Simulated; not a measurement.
# CaInH2: one candidate of a structure search, part 3 of 3

The task: take a trial cell of CaInH2 to zero force and stress.

DFT PBE, scalar-relativistic, plane waves, PAW. The steps go on from the part before.

## 4. Changed: occupations.method cold, occupations.width 0.2, n_extra_bands 1, mixing.algorithm broyden, mixing.beta 0.5, mixing.ndim 8

Contents of input.yaml:

```yaml
crystal:
  lattice:
    - [4.2887820891, 0.0, 0.0]
    - [0.0, 4.2887820891, 0.0]
    - [0.0, 0.0, 3.4281590896]
  atoms:
    - { symbol: Ca, position: [0.5, 0.5, 0.5] }
    - { symbol: In, position: [0.0, 0.0, 0.0] }
    - { symbol: H, position: [0.5, 0.0, 0.0] }
    - { symbol: H, position: [0.0, 0.5, 0.0] }
basis:
  ecutwfc: 420
kpoints:
  mp_grid: { grid: [10, 10, 18] }
hamiltonian:
  xc: pbe
scf:
  occupations: { method: cold, width: 0.2 }
  n_extra_bands: 1
  mixing: { algorithm: broyden, beta: 0.5, ndim: 8 }
output:
  forces: true
  eigenvalues: true
  stress: true
```

Run with:

```sh
$ dft run input.yaml --threads 1 --pin off --max-ram 2048MiB --backend cpu --events-out ev --progress --plain --runs-dir out
```

Standard output (excerpt; [...] marks lines left out):

```text
Warning: RAYON_NUM_THREADS=1 ignored (pool sized by the plan → 1); use --threads N
scf.n_extra_bands = 1 over 13 filled bands (N_el = 25.0): the run solves 14 bands
[...]
Pseudopotentials: kind: paw
Pseudopotential: Ca, paw, valence charge 10, recommended cutoff 420 eV (normal), Ca.paw
Pseudopotential: In, paw, valence charge 13, recommended cutoff 420 eV (normal), In.paw
Pseudopotential: H, paw, valence charge 1, recommended cutoff 420 eV (normal), H.paw
[...]
  atom   4  H      0.00000000     0.00000000     0.00000000
[...]
--- Stress (GPa, compression-positive) ---
       -0.032391       0.000000       0.000000
        0.000000      -0.032391       0.000000
        0.000000       0.000000       0.004747
  P = ⅓ Tr σ = -0.0200 GPa (-0.200 kbar)
--- Band table (eV; the first three rows and the last of 210) ---
  k-point 0: bands = ["-33.5370", "-14.5390", "-14.5390", "-14.4299", "-6.2847", "-6.2181", "-6.1067", "-6.0070", "-6.0070", "-0.8595", "4.9192", "8.3841", "8.9319", "8.9319"]
[...]
```

Wall time 12 s (1 thread of Intel Xeon Platinum 8259CL at 2.50GHz (Skylake/Cascade Lake), shared host); peak memory 0.49 GiB.

| run | ending | energy change | pressure (GPa) | gap (eV) | force (eV/Å) | cycles | time |
| --- | --- | --- | --- | --- | --- | --- | --- |
| step 3 | converged | 0 | 0.0 | 0.00 | 0.00 | - | 3 min |
| variant | converged | 0.0 meV/atom (σ→0) | 0.0 | 0.00 | 0.00 | 8 | 12 s |

Changing the smearing, band count and mixing leaves the energy as it was (0.0 meV/atom).

## 5. Second relaxation, mesh chosen anew

Contents of input.yaml:

```yaml
crystal:
  lattice:
    - [4.2887820891, 0.0, 0.0]
    - [0.0, 4.2887820891, 0.0]
    - [0.0, 0.0, 3.4281590896]
  atoms:
    - { symbol: Ca, position: [0.5, 0.5, 0.5] }
    - { symbol: In, position: [0.0, 0.0, 0.0] }
    - { symbol: H, position: [0.5, 0.0, 0.0] }
    - { symbol: H, position: [0.0, 0.5, 0.0] }
basis:
  ecutwfc: 420
kpoints:
  mp_grid: { grid: [12, 12, 14] }
hamiltonian:
  xc: pbe
scf:
  occupations: { method: gaussian, width: 0.1 }
output:
  forces: true
  stress: true
  eigenvalues: true
relax:
  adjacent_minimum: "off"
  f_tol: 0.01
  max_steps: 80
  cell: { stress_tol: 0.05 }
```

Run with:

```sh
$ dft run input.yaml --threads 1 --pin off --max-ram 2048MiB --backend cpu --events-out ev --progress --plain --runs-dir out
```

Standard output (excerpt; [...] marks lines left out):

```text
Warning: RAYON_NUM_THREADS=1 ignored (pool sized by the plan → 1); use --threads N
[...]
[... 5 set-up lines as earlier in the session ...]
[...]
Crystal: 4 atoms, lattice volume = 63.056 Å³
[...]
  cell:  # Å, volume = 62.9048 Å³
    - [4.286516958081008, -6.485072637386035e-35, -8.300892975854123e-34]
    - [-1.1673130747294864e-34, 4.286516958081008, -1.0376116219817654e-34]
    - [-8.293957677196522e-34, -8.293957677196523e-35, 3.423532531542603]
  atoms:
    - { symbol: Ca, position: [0.5, 0.5, 0.5000000000000001] }
    - { symbol: In, position: [9.727168668590956e-35, 1.7267406588462225e-37, 0.0] }
    - { symbol: H, position: [0.5, 9.593003660256708e-38, -2.1382117680737565e-50] }
    - { symbol: H, position: [-1.612858001108031e-35, 0.5, -2.6727647100921956e-51] }
```

It took 38 s on 1 thread of Intel Xeon Platinum 8259CL at 2.50GHz (Skylake/Cascade Lake), shared host; peak memory 0.57 GiB.

Relaxation path:

| step | energy from step 1 (eV/cell) | largest force component (eV/Å) | pressure (GPa) | volume (Å³) |
| --- | --- | --- | --- | --- |
| 1 | 0.0000 | 0.0000 | -0.06 | 63.06 |
| 2 | -0.0001 | 0.0000 | 0.03 | 62.90 |
| 3 | 0.0000 | 0.0000 | 0.03 | 62.90 |

Step 1 is the start. Step 3 repeats the geometry before it on a plane-wave basis chosen anew for that cell, so its energy need not be comparable with the rows above.

|  | before | after | change |
| --- | --- | --- | --- |
| a (Å) | 4.289 | 4.287 | -0.1 % |
| b (Å) | 4.289 | 4.287 | -0.1 % |
| c (Å) | 3.428 | 3.424 | -0.1 % |
| volume (Å³/atom) | 15.76 | 15.73 | -0.2 % |
| shortest distance (Å) | 2.144 | 2.143 | -0.1 % |
| space group (0.01 Å) | P4/mmm | P4/mmm | same |

Forces and stress were held to the start's 16 operations: a distortion of lower symmetry was not tested.

## 6. Summary of results

What follows sums up all 3 parts. Changes of volume or cell count from the first structure of part 1.

| quantity | value |
| --- | --- |
| symmetry at the end (tolerance 0.05 Å) | space group P4/mmm (No. 123) |
| conventional cell | a = 4.287 Å, b = 4.287 Å, c = 3.424 Å, α = 90.00°, β = 90.00°, γ = 90.00° |
| volume | 15.73 Å³/atom |
| energy over the elements (uncorrected; H, N, O, F and Cl as molecules) | +0.01 eV/atom |
| gap on the mesh | none (metal) |

What this shows: The space group P4/mmm (No. 123) is kept, and the volume per atom grows by 5.9 % from the first guess. The formation energy of this structure is too near zero to say whether it is bound against the elements. No finished test with a distortion of lower symmetry is shown, so the end may be a saddle point.
